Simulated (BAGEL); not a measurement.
# CH6BNP (SMILES [CH2]NBP) at UHF/cc-pVDZ (density fitting with qzvpp-jkfit)

What is the vertical doublet–quartet gap of CH6BNP at UHF/cc-pVDZ (density fitting with qzvpp-jkfit)? 

The calculation is run with BAGEL 1.2.2.

**1. The molecule**

CH6BNP has 10 atoms, charge 0, and is taken as a doublet. As SMILES, `[CH2]NBP`. Geometry: a GFN2-xTB relaxation, a rough one for these elements and not checked as a minimum.

Bond lengths: C1–N2 1.349 Å, N2–B3 1.408 Å, B3–P4 1.899 Å, C1–H5 1.072 Å, C1–H6 1.071 Å, N2–H7 1.015 Å, B3–H8 1.170 Å, P4–H9 1.382 Å, P4–H10 1.388 Å. Some angles: C1–N2–B3 128.8°, N2–B3–P4 118.4°, C1–N2–H7 113.2°, B3–N2–H7 118.0°, N2–C1–H5 120.4°, N2–C1–H6 118.8°, N2–B3–H8 119.6°, P4–B3–H8 121.7°, B3–P4–H9 98.6°, B3–P4–H10 98.6°.

**2. The energy at UHF/cc-pVDZ (density fitting with qzvpp-jkfit)**

input.json reads:

```json
{ "bagel" : [

{
  "title" : "molecule",
  "basis" : "cc-pvdz.json",
  "df_basis" : "qzvpp-jkfit",
  "angstrom" : true,
  "geometry" : [
    { "atom" : "C", "xyz" : [   -1.308870,   -0.249170,   -1.409320 ] },
    { "atom" : "N", "xyz" : [   -0.186890,   -0.070550,   -0.681880 ] },
    { "atom" : "B", "xyz" : [    0.025530,   -0.319500,    0.687120 ] },
    { "atom" : "P", "xyz" : [    1.759810,   -0.018060,    1.400660 ] },
    { "atom" : "H", "xyz" : [   -1.328130,    0.012630,   -2.448660 ] },
    { "atom" : "H", "xyz" : [   -2.178830,   -0.647260,   -0.927770 ] },
    { "atom" : "H", "xyz" : [    0.586700,    0.300370,   -1.223740 ] },
    { "atom" : "H", "xyz" : [   -0.827460,   -0.802860,    1.325720 ] },
    { "atom" : "H", "xyz" : [    1.394480,    0.642100,    2.559000 ] },
    { "atom" : "H", "xyz" : [    2.063640,    1.152290,    0.718870 ] }
  ]
},
{
  "title" : "uhf",
  "nopen" : 1
},
{
  "title" : "print",
  "file" : "orbitals.molden",
  "orbitals" : true
}

]}
```

The basis set cc-pVDZ is read from a file made from the Basis Set Exchange's data (not shown).

Command:

```
BAGEL_NUM_THREADS=1 BAGEL input.json > input.out
```

Standard output:

```text
* using 1 threads per process

  ===============================================================
  ===============================================================

  *** Geometry ***

  { "atom" : "C", "xyz" : [     -2.473406,     -0.470863,     -2.663229 ] },
  { "atom" : "N", "xyz" : [     -0.353171,     -0.133320,     -1.288566 ] },
  { "atom" : "B", "xyz" : [      0.048245,     -0.603767,      1.298469 ] },
  { "atom" : "P", "xyz" : [      3.325559,     -0.034128,      2.646864 ] },
  { "atom" : "H", "xyz" : [     -2.509802,      0.023867,     -4.627297 ] },
  { "atom" : "H", "xyz" : [     -4.117392,     -1.223144,     -1.753231 ] },
  { "atom" : "H", "xyz" : [      1.108702,      0.567617,     -2.312533 ] },
  { "atom" : "H", "xyz" : [     -1.563673,     -1.517186,      2.505248 ] },
  { "atom" : "H", "xyz" : [      2.635185,      1.213393,      4.835809 ] },
  { "atom" : "H", "xyz" : [      3.899714,      2.177513,      1.358467 ] },

  Number of auxiliary basis functions:      463

  Since a DF basis is specified, we compute 2- and 3-index integrals:
    o Being stored without compression. Storage requirement is 0.030 GB

  Number of basis functions:       90
  Number of electrons      :       39

    * METHOD: MOLECULE                             0.23

  *** Open-shell HF ***

  === Nuclear Repulsion ===
   139.3855833002

      * DIIS with orbital gradients will be used.

  === UHF iteration (cc-pvdz.json) ===
      0       -461.02765798          0.03076257           0.12
      1       -461.17610319          0.01820394           0.12
      2       -461.20974178          0.01016745           0.11
      3       -461.22554800          0.00145498           0.12
      4       -461.22654563          0.00051077           0.11
      5       -461.22672851          0.00021981           0.11
      6       -461.22682305          0.00005472           0.12
      7       -461.22683434          0.00002530           0.11
      8       -461.22683884          0.00001367           0.12
      9       -461.22684027          0.00000794           0.11
     10       -461.22684116          0.00000433           0.11
     11       -461.22684133          0.00000163           0.12
     12       -461.22684134          0.00000063           0.12
     13       -461.22684134          0.00000025           0.12
     14       -461.22684134          0.00000009           0.12
     15       -461.22684134          0.00000005           0.12
     16       -461.22684134          0.00000003           0.11
     17       -461.22684134          0.00000001           0.12
     18       -461.22684134          0.00000001           0.11
    * SCF iteration converged.

    * S^2 (UHF) is 0.7678

    * Permanent dipole moment:
           (    0.322023,    -0.346383,     0.632001) a.u.

    * METHOD: UHF                                  2.37

    * METHOD: PRINT                                0.02

  ===============================================================
```

Run time: 2.8 s. Hardware: 1 thread of Arm Neoverse V1, shared host; peak memory 0.12 GiB.

**3. The quartet, same level**

calc.json reads:

```json
{ "bagel": [

{
  "title": "molecule",
  "basis": "cc-pvdz.json",
  "df_basis": "qzvpp-jkfit",
  "angstrom": true,
  "geometry": [
    { "atom": "C", "xyz": [      -1.308870,      -0.249170,      -1.409320 ] },
    { "atom": "N", "xyz": [      -0.186890,      -0.070550,      -0.681880 ] },
    { "atom": "B", "xyz": [       0.025530,      -0.319500,       0.687120 ] },
    { "atom": "P", "xyz": [       1.759810,      -0.018060,       1.400660 ] },
    { "atom": "H", "xyz": [      -1.328130,       0.012630,      -2.448660 ] },
    { "atom": "H", "xyz": [      -2.178830,      -0.647260,      -0.927770 ] },
    { "atom": "H", "xyz": [       0.586700,       0.300370,      -1.223740 ] },
    { "atom": "H", "xyz": [      -0.827460,      -0.802860,       1.325720 ] },
    { "atom": "H", "xyz": [       1.394480,       0.642100,       2.559000 ] },
    { "atom": "H", "xyz": [       2.063640,       1.152290,       0.718870 ] }
  ]
},

{ "title": "uhf", "nopen": 3 },

{ "title": "print", "file": "orbitals.molden", "orbitals": true }

]}
```

The basis set cc-pVDZ is read from a file made from the Basis Set Exchange's data (not shown).

Command:

```
BAGEL_NUM_THREADS=1 BAGEL calc.json > calc.out
```

Standard output:

```text
* using 1 threads per process

  ===============================================================
  ===============================================================

  *** Geometry ***

  { "atom" : "C", "xyz" : [     -2.473406,     -0.470863,     -2.663229 ] },
  { "atom" : "N", "xyz" : [     -0.353171,     -0.133320,     -1.288566 ] },
  { "atom" : "B", "xyz" : [      0.048245,     -0.603767,      1.298469 ] },
  { "atom" : "P", "xyz" : [      3.325559,     -0.034128,      2.646864 ] },
  { "atom" : "H", "xyz" : [     -2.509802,      0.023867,     -4.627297 ] },
  { "atom" : "H", "xyz" : [     -4.117392,     -1.223144,     -1.753231 ] },
  { "atom" : "H", "xyz" : [      1.108702,      0.567617,     -2.312533 ] },
  { "atom" : "H", "xyz" : [     -1.563673,     -1.517186,      2.505248 ] },
  { "atom" : "H", "xyz" : [      2.635185,      1.213393,      4.835809 ] },
  { "atom" : "H", "xyz" : [      3.899714,      2.177513,      1.358467 ] },

  Number of auxiliary basis functions:      463

  Since a DF basis is specified, we compute 2- and 3-index integrals:
    o Being stored without compression. Storage requirement is 0.030 GB

  Number of basis functions:       90
  Number of electrons      :       39

    * METHOD: MOLECULE                             0.23

  *** Open-shell HF ***

  === Nuclear Repulsion ===
   139.3855833002

      * DIIS with orbital gradients will be used.

  === UHF iteration (cc-pvdz.json) ===
      0       -460.74513705          0.03744560           0.11
      1       -460.93273664          0.02485243           0.11
      2       -460.99579182          0.01493311           0.11
      3       -461.03102895          0.00183485           0.12
      4       -461.03326805          0.00084726           0.11
      5       -461.03378809          0.00045475           0.11
      6       -461.03419070          0.00021178           0.11
      7       -461.03431738          0.00012393           0.11
      8       -461.03436484          0.00005786           0.11
      9       -461.03437943          0.00003759           0.11
     10       -461.03438362          0.00001755           0.12
     11       -461.03438478          0.00001184           0.12
     12       -461.03438531          0.00000735           0.11
     13       -461.03438551          0.00000497           0.12
     14       -461.03438561          0.00000328           0.11
     15       -461.03438568          0.00000171           0.11
     16       -461.03438569          0.00000101           0.12
     17       -461.03438570          0.00000044           0.11
     18       -461.03438570          0.00000031           0.12
     19       -461.03438570          0.00000018           0.11
     20       -461.03438570          0.00000013           0.11
     21       -461.03438570          0.00000009           0.11
     22       -461.03438570          0.00000005           0.11
     23       -461.03438570          0.00000003           0.11
     24       -461.03438570          0.00000001           0.11
     25       -461.03438570          0.00000001           0.12
     26       -461.03438570          0.00000001           0.12
    * SCF iteration converged.

    * S^2 (UHF) is 3.7753

    * Permanent dipole moment:
           (   -1.542139,    -0.368124,    -0.383231) a.u.

    * METHOD: UHF                                  3.27

    * METHOD: PRINT                                0.02

  ===============================================================
```

Wall time 3.9 s (1 thread of Arm Neoverse V1, shared host); peak memory 0.12 GiB.

**4. Outcome**

Level: UHF/cc-pVDZ (density fitting with qzvpp-jkfit).

| quantity | value |
| --- | --- |
| doublet: total energy | -461.22684 Eh |
| doublet: dipole moment | 2.01 D |
| doublet: ⟨S²⟩ | 0.768 |
| quartet: total energy | -461.03439 Eh |
| quartet: dipole moment | 4.15 D |
| quartet: ⟨S²⟩ | 3.775 |
| vertical energy of the quartet above the doublet | 5.237 eV |

At this shape the quartet lies 5.24 eV (505 kJ/mol) above the doublet.
